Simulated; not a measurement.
# InHCl₂ (built from SMILES [Cl][InH][Cl]): search for a transition state

Wanted: the transition state of a 1,1-elimination (form Cl2–H3 and break In1–Cl2, In1–H3). The guess is relaxed with those distances held, a saddle search follows, and vibrations and two downhill relaxations check it.

Computed with an electronic-structure code, Gaussian basis. Level: PBE0-D4, def2-SVP first, then def2-TZVP.

143 further runs of the same task are left out: 143 set aside as unsound or not needed.

**1. The starting structure**

The guess: 4 atoms, charge 0, spin multiplicity 1.

Atoms are counted from 1 here; the program's logs count them from 0.

Bond lengths: In1–Cl2 2.851 Å, In1–Cl4 2.624 Å, H3–Cl4 1.400 Å. Angles: Cl2–In1–Cl4 70.2°, In1–Cl4–H3 60.6°.

As a file:

```mol
Cl2HIn
  3D, bonds by distance, orders not assigned

  4  3  0  0  0  0  0  0  0  0999 V2000
    1.4967    0.4247   -0.6626 In  0  0
   -1.1299   -0.5204   -1.2406 Cl  0  0
   -0.4872   -0.1144    0.3421 H   0  0
    0.1205    0.2101    1.5611 Cl  0  0
  1  2  8  0
  1  4  8  0
  3  4  8  0
M  END
```

Distances that are to change: Cl2–H3 1.76 Å, In1–Cl2 2.85 Å, In1–H3 2.29 Å.

**2. Relaxing the guess with the reacting distances held**

Contents of hold/in.yaml:

```yaml
crystal:
  periodic: [false, false, false]
  atoms:
    - {symbol: In, position_ang: [1.496700, 0.424700, -0.662600]}
    - {symbol: Cl, position_ang: [-1.129900, -0.520400, -1.240600]}
    - {symbol: H, position_ang: [-0.487200, -0.114400, 0.342100]}
    - {symbol: Cl, position_ang: [0.120500, 0.210100, 1.561100]}
basis:
  gaussian: {orbitals: def2-SVP}
hamiltonian: {xc: pbe0, dispersion: d4}
relax: {f_tol: 0.08, max_steps: 120, escape_saddle: false, constraints: [{distance: [1, 2]}, {distance: [0, 1]}, {distance: [0, 2]}]}
```

Command:

```console
$ dft run in.yaml --threads 2 --pin off --events-out ev --progress --plain --max-ram 4352MiB
```

The runs that follow: A starting Hessian; Saddle search in the small basis; Saddle search in triple zeta; Vibrations at the point found; Relaxing after a step of 0.30 Å one way along the mode; Relaxing after a step of 0.30 Å the other way along the mode.

Q: Predict the outcome of this session. Wanted: imaginary mode; barrier from the start side; barrier from the end side; energy of the step; pairs that change; zero-point energy at the saddle.

As calculated:

| quantity | value |
| --- | --- |
| imaginary mode | 205i cm⁻¹ |
| barrier from the start side | 2.1 kcal/mol |
| barrier from the end side | 2.1 kcal/mol |
| energy of the step | 0.0 kcal/mol |
| pairs that change | In1–Cl4 formed, Cl2–H3 formed, In1–Cl2 broken, H3–Cl4 broken |
| zero-point energy at the saddle | 0.186 eV |

The point has a single imaginary mode (205i cm⁻¹), as a transition state must. The two relaxations don't end on the planned structures: the search found another step. At PBE0-D4/def2-TZVP the electronic barrier is 2.1 kcal/mol, about 3 kT at 298 K, and the step runs 0.0 kcal/mol downhill. A step off the saddle overshot and began above it in energy, so the link to its end is likely but not proven. The ends are the nearest minima, not always the lowest complexes.

Cost: 151 of the runs behind this (inputs of 2 to 4 atoms) took 0.15 to 57 s of wall time each (median 1.9 s), on 2 threads of Arm Neoverse V2. For example: PBE0-D4/def2-SVP (5 runs, 4 atoms), 1.1 to 24 s each; PBE0-D4/def2-TZVP relaxation (4 runs, 2 atoms), 1.3 to 4.8 s each; PBE0-D4/def2-TZVP vibrational analysis (7 runs, 2 to 4 atoms), 1.8 to 57 s each; PBE0-D4/def2-TZVP (2 runs, 4 atoms), 30 to 33 s each. The times give a sense of scale, and aren't a controlled comparison. The hosts were shared with other jobs. The program was a development build.
